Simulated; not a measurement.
# TeAs2: what a guessed cell relaxes into, part 2 of 2

The task: take a trial cell of TeAs2 to zero force and stress.

DFT PBE, scalar-relativistic, plane waves, PAW. Earlier steps stand in the parts before.

## (4) Coarse relaxation, continued

The end of the coarse run is made exact in the group found at a tolerance of 0.06 Å and reduced to its primitive cell.

File input.yaml:

```yaml
crystal:
  lattice:
    - [3.9480317436, 0.0, 0.0]
    - [-1.9740158718, 3.4190957849, 0.0]
    - [0.0, 0.0, 6.091764879]
  atoms:
    - { symbol: Te, position: [0.6666666667, 0.3333333333, 0.0] }
    - { symbol: As, position: [0.0, 0.0, 0.6930201775] }
    - { symbol: As, position: [0.0, 0.0, 0.3069798225] }
basis:
  ecutwfc: 420
kpoints:
  mp_grid: { grid: [6, 6, 4] }
hamiltonian:
  xc: pbe
scf:
  occupations: { method: gaussian, width: 0.1 }
  lower_state_search: "off"
output:
  forces: true
  stress: true
  eigenvalues: true
relax:
  adjacent_minimum: "off"
  f_tol: 0.04
  max_steps: 70
  cell: { stress_tol: 0.4 }
```

Launch:

```
dft run input.yaml --threads 1 --pin off --max-ram 2560MiB --backend cpu --events-out ev --progress --plain --runs-dir out
```

Log, cut to the lines that bear on the results:

```text
[...]
relax step  10: F+E_penalty+E_count = -16690.98233744 eV  Δ(F+E_penalty+E_count) = -2.848e-3 eV  max|allowed force component| = 1.654e-2 eV/Å  Δτ_max = 0.0000 Å  P = -0.009 GPa  Ω = 90.542 Å³  stress off target by 2.58e-1 GPa  SCF on the basis re-selected at this cell (its energy is not [...]
SCF converged after 5 iterations
Free energy (F): -16690.982337 eV
[...]
E sigma→0 (E₀):  -16690.975956 eV
Entropy (-TS):   -0.012763 eV (-4.254 meV/atom)
Fermi energy:    7.765006 eV
[...]
--- Forces (eV/Å), atoms counted from 1 ---
  atom   1  Te     0.00000000    -0.00000000     0.00000000
  atom   2  As     0.00000000     0.00000000     0.01653693
  atom   3  As     0.00000000     0.00000000    -0.01653693
[...]
--- Stress (GPa, compression-positive) ---
        0.115201       0.000000      -0.000000
        0.000000       0.115201       0.000000
       -0.000000       0.000000      -0.258274
  P = ⅓ Tr σ = -0.0093 GPa (-0.093 kbar)
--- Band table (eV; the first three rows and the last of 21) ---
[...]
--- Relaxed structure (9 steps of the walk, 7 accepted, 1 SCFs on fresh bases) ---
  F+E_penalty+E_count = -16690.98233744 eV   max|allowed force component| = 1.654e-2 eV/Å   (the final SCF, on the basis selected at the relaxed cell)
  cell:  # Å, volume = 90.5424 Å³
    - [4.299708953240415, 1.9522006769095236e-17, -1.2712385107226054e-18]
    - [-2.1498544766202077, 3.723657182385596, 6.356192553613055e-19]
    - [-1.961505533741338e-18, 5.03622794578757e-33, 5.655137256316629]
  atoms:
    - { symbol: Te, position: [0.6666666666666667, 0.33333333333333337, 5.695306731081756e-19] }
    - { symbol: As, position: [-2.512937775521841e-17, 4.16206016505826e-34, 0.7090530598531839] }
    - { symbol: As, position: [-2.4213867786190583e-17, 7.729540306536768e-34, 0.29094694014681627] }
```

It took 39 s on 1 thread of AMD EPYC 7R43 (Zen 3), shared host; peak memory 0.41 GiB.

## (5) Relaxation on the finer mesh

The end of the coarse run is made exact in the group found at a tolerance of 0.06 Å and reduced to its primitive cell.

File input.yaml:

```yaml
crystal:
  lattice:
    - [4.2997089532, 0.0, 0.0]
    - [-2.1498544766, 3.7236571824, 0.0]
    - [0.0, 0.0, 5.6551372563]
  atoms:
    - { symbol: Te, position: [0.6666666667, 0.3333333333, 0.0] }
    - { symbol: As, position: [0.0, 0.0, 0.7090530599] }
    - { symbol: As, position: [0.0, 0.0, 0.2909469401] }
basis:
  ecutwfc: 420
kpoints:
  mp_grid: { grid: [12, 12, 8] }
hamiltonian:
  xc: pbe
scf:
  occupations: { method: gaussian, width: 0.1 }
output:
  forces: true
  stress: true
  eigenvalues: true
  write_density: true
  write_potential: true
  elf: true
  volumetric_format: npy
relax:
  adjacent_minimum: "off"
  f_tol: 0.01
  max_steps: 80
  cell: { stress_tol: 0.05 }
```

Launch:

```
dft run input.yaml --threads 1 --pin off --max-ram 2560MiB --backend cpu --events-out ev --progress --plain --runs-dir out
```

Log, cut to the lines that bear on the results:

```text
Warning: RAYON_NUM_THREADS=1 ignored (pool sized by the plan → 1); use --threads N
[...]
Pseudopotentials: kind: paw
Pseudopotential: Te, paw, valence charge 16, recommended cutoff 420 eV (normal), Te.paw
Pseudopotential: As, paw, valence charge 15, recommended cutoff 420 eV (normal), As.paw
Functional definition: PBE
[...]
Crystal: 3 atoms, lattice volume = 90.542 Å³
Basis set: ecut = 420 eV, 1741 PW (Γ), exchange–correlation on 60×60×80 points (8 copies of the dense FFT grid, shifted against one another)
Bands: 28, of which v1, the nominal top of the filled ones, is band 23 counted from 1 (22 counted from 0)
Symmetry: 12 space group operations
Space group: P-6m2 (ITA 187), of the structure as read, at distance tolerance 4.5e-5 Å
k-points: 95 of 1152 (time reversal used)
[...]
  atom   2  As     0.00000000    -0.00000000     0.00342729
  atom   3  As     0.00000000    -0.00000000    -0.00342729
[...]
--- Stress (GPa, compression-positive) ---
        0.010221       0.000000       0.000000
        0.000000       0.010221       0.000000
        0.000000       0.000000       0.047072
  P = ⅓ Tr σ = 0.0225 GPa (0.225 kbar)
--- Band table (eV; the first three rows and the last of 95) ---
[...]
--- Relaxed structure (3 steps of the walk, 3 accepted, 1 SCFs on fresh bases) ---
  F+E_penalty+E_count = -16690.97486991 eV   max|allowed force component| = 3.427e-3 eV/Å   (the final SCF, on the basis selected at the relaxed cell)
  cell:  # Å, volume = 90.1031 Å³
    - [4.280842767742497, -3.934180644034687e-33, 0.0]
    - [-2.1404213838712485, 3.7073185864718896, 0.0]
    - [0.0, 0.0, 5.677411923728887]
  atoms:
    - { symbol: Te, position: [0.6666666666666666, 0.3333333333333333, 0.0] }
    - { symbol: As, position: [-2.467162277070449e-17, 2.7125033542394556e-33, 0.7074100953498076] }
    - { symbol: As, position: [-2.467162277070449e-17, 2.7125033542394556e-33, 0.2925899046501926] }
```

Wall time 73 s (1 thread of AMD EPYC 7R43 (Zen 3), shared host); peak memory 0.54 GiB.

Step by step:

| step | energy from step 1 (eV/cell) | largest force component (eV/Å) | pressure (GPa) | volume (Å³) |
| --- | --- | --- | --- | --- |
| 1 | 0.0000 | 0.0834 | -0.11 | 90.54 |
| 2 | -0.0008 | 0.0122 | -0.07 | 90.33 |
| 3 | -0.0009 | 0.0034 | 0.02 | 90.10 |
| 4 | -0.0009 | 0.0034 | 0.02 | 90.10 |

Step 1 is the start. Step 4 repeats the geometry before it on a plane-wave basis chosen anew for that cell, so its energy need not be comparable with the rows above.

|  | before | after | change |
| --- | --- | --- | --- |
| a (Å) | 4.300 | 4.281 | -0.4 % |
| b (Å) | 4.300 | 4.281 | -0.4 % |
| c (Å) | 5.655 | 5.677 | +0.4 % |
| volume (Å³/atom) | 30.18 | 30.03 | -0.5 % |
| shortest distance (Å) | 2.364 | 2.355 | -0.4 % |
| space group (0.01 Å) | P-6m2 | P-6m2 | same |

Forces and stress were held to the start's 12 operations: a distortion of lower symmetry was not tested.

Density in a lattice plane of the grid's cell (edges 4.28 and 5.68 Å, at 0.000 of the third edge), which holds As.

Ten even steps from '0' (0.02 e/Å³) to '9' (31.51 e/Å³):
```
000000000000000000
000000000000000000
000000000000000000
110000000000000001
641000000000000014
962000000000000026
531000000000000013
100000000000000000
000000000000000000
000000000000000000
000000000000000000
100000000000000000
531000000000000013
962000000000000026
641000000000000014
110000000000000001
000000000000000000
000000000000000000
000000000000000000
000000000000000000
```
Columns run along the first of these edges and rows up along the second, over one cell in 18 and 20 even steps from the bottom left corner. Atoms in the plane (fractional): As at (1.00, 0.71), As at (1.00, 0.29).

ELF in the same plane.

Ten even steps from ' ' (0.02) to '@' (0.69):
```
----::::::--++##%%%%%%##++--::::::--
######**====++**##%%##**++====**####
@@@@@@%%##**++++++**++++++**##%%@@@@
**##@@@@@@%%++==------==++%%@@@@@@##
----**@@@@@@**--::..::--**@@@@@@**--
++--++%%@@@@##--..  ..--##@@@@%%++--
::--**%%@@%%**--      --**%%@@%%**--
**##%%%%%%##++::      ::++##%%%%%%##
@@%%%%%%##**--..      ..--**##%%%%%%
@@@@@@%%##++--..      ..--++##%%@@@@
@@%%%%%%##**--..      ..--**##%%%%%%
**##%%%%%%##++::      ::++##%%%%%%##
::--**%%@@%%**--      --**%%@@%%**--
++--++%%@@@@##--..  ..--##@@@@%%++--
----**@@@@@@**--::..::--**@@@@@@**--
**##@@@@@@%%++==------==++%%@@@@@@##
@@@@@@%%##**++++++**++++++**##%%@@@@
######**====++**##%%##**++====**####
----::::::--++##%%%%%%##++--::::::--
........::--**##%%%%%%##**--::......
```
Columns run along the first of these edges and rows up along the second, over one cell in 18 and 20 even steps from the bottom left corner. Atoms in the plane (fractional): As at (1.00, 0.71), As at (1.00, 0.29).

Both are smooth fields of the valence electrons: close to the nuclei they are not physical.

The highest ELF values outside the cores: 0.70 in the shell around As, 0.9 Å from As; 0.69 beside As, off the lines to its neighbours, 0.9 Å from As; 0.65 on the As–As line, 1.1 Å from As.

## (6) Variant: xc revpbe, ecutwfc left out

File input.yaml:

```yaml
crystal:
  lattice:
    - [4.2808427677, 0.0, 0.0]
    - [-2.1404213839, 3.7073185865, 0.0]
    - [0.0, 0.0, 5.6774119237]
  atoms:
    - { symbol: Te, position: [0.6666666667, 0.3333333333, 0.0] }
    - { symbol: As, position: [0.0, 0.0, 0.7074100953] }
    - { symbol: As, position: [0.0, 0.0, 0.2925899047] }
kpoints:
  mp_grid: { grid: [12, 12, 8] }
hamiltonian:
  xc: revpbe
scf:
  occupations: { method: gaussian, width: 0.1 }
output:
  forces: true
  eigenvalues: true
  stress: true
```

Launch:

```
dft run input.yaml --threads 1 --pin off --max-ram 2560MiB --backend cpu --events-out ev --progress --plain --runs-dir out
```

Log, cut to the lines that bear on the results:

```text
Warning: RAYON_NUM_THREADS=1 ignored (pool sized by the plan → 1); use --threads N
[...]
Pseudopotentials: kind: paw
Pseudopotential: Te, paw, valence charge 16, recommended cutoff 420 eV (normal), Te.paw
Pseudopotential: As, paw, valence charge 15, recommended cutoff 420 eV (normal), As.paw
Functional definition: revPBE
[...]
Crystal: 3 atoms, lattice volume = 90.103 Å³
Basis set: ecut = 420 eV, 1741 PW (Γ), exchange–correlation on 60×60×80 points (8 copies of the dense FFT grid, shifted against one another)
Bands: 28, of which v1, the nominal top of the filled ones, is band 23 counted from 1 (22 counted from 0)
Symmetry: 12 space group operations
Space group: P-6m2 (ITA 187), of the structure as read, at distance tolerance 4.5e-5 Å
k-points: 95 of 1152 (time reversal used)
[...]
SCF iter   1: F=—  HF=-16705.643840 eV  |F-HF|=—  |Δ(HF+E_count)|=         —  Δρ=3.22e-3  dr2=1.34e-2  ethr=1.77e-3  ⟨swp⟩=6.2  Hψ=11693  notcnv=0
[...]
SCF iter   6: F=-16705.643565 eV  HF=-16705.643565 eV  |F-HF|=1.18e-8  |Δ(HF+E_count)|=   5.09e-7  Δρ=7.24e-6  dr2=6.46e-8  ethr=2.17e-10  ⟨swp⟩=5.7  Hψ=14042  notcnv=0
[...]
SCF converged after 6 iterations
Free energy (F): -16705.643565 eV
[...]
E sigma→0 (E₀):  -16705.639194 eV
Entropy (-TS):   -0.008741 eV (-2.914 meV/atom)
Fermi energy:    7.886264 eV
[...]
--- Forces (eV/Å), atoms counted from 1 ---
  atom   1  Te     0.00000000     0.00000000     0.00000000
  atom   2  As    -0.00000000    -0.00000000     0.01527323
  atom   3  As    -0.00000000    -0.00000000    -0.01527323
[...]
--- Stress (GPa, compression-positive) ---
        0.910345       0.000000       0.000000
        0.000000       0.910345       0.000000
        0.000000       0.000000       1.100213
  P = ⅓ Tr σ = 0.9736 GPa (9.736 kbar)
--- Band table (eV; the first three rows and the last of 95) ---
[...]
```

Run time: 16 s. Hardware: 1 thread of AMD EPYC 7R43 (Zen 3), shared host; peak memory 0.51 GiB.

```csv
run,ending,energy change,pressure (GPa),gap (eV),force (eV/Å),cycles,time
step 5,converged,-,0.0,0.00,0.00,-,73 s
variant,converged,not comparable,1.0,0.00,0.02,6,16 s
```

A change of functional puts the total energy on another scale; the pressure goes from 0.0 to 1.0 GPa. At this fixed cell a higher pressure means that this functional prefers a larger volume than the reference.

## (7) What came out

What follows sums up all 2 parts. Changes of volume or cell count from the first structure of part 1.

```
                              quantity                                                                       value
symmetry at the end (tolerance 0.05 Å)                                                 space group P-6m2 (No. 187)
                     conventional cell  a = 4.281 Å, b = 4.281 Å, c = 5.677 Å, α = 90.00°, β = 90.00°, γ = 120.00°
                                volume                                                               30.03 Å³/atom
              energy over the elements                                                               +0.42 eV/atom
                       gap on the mesh                                                                none (metal)
```

What this shows: The space group P-6m2 (No. 187) is kept, and the volume per atom shrinks by 5.3 % from the first guess. The formation energy is positive, so the separate elements lie lower. No finished test with a distortion of lower symmetry is shown, so the end may be a saddle point. Spin-orbit coupling is left out for Te.
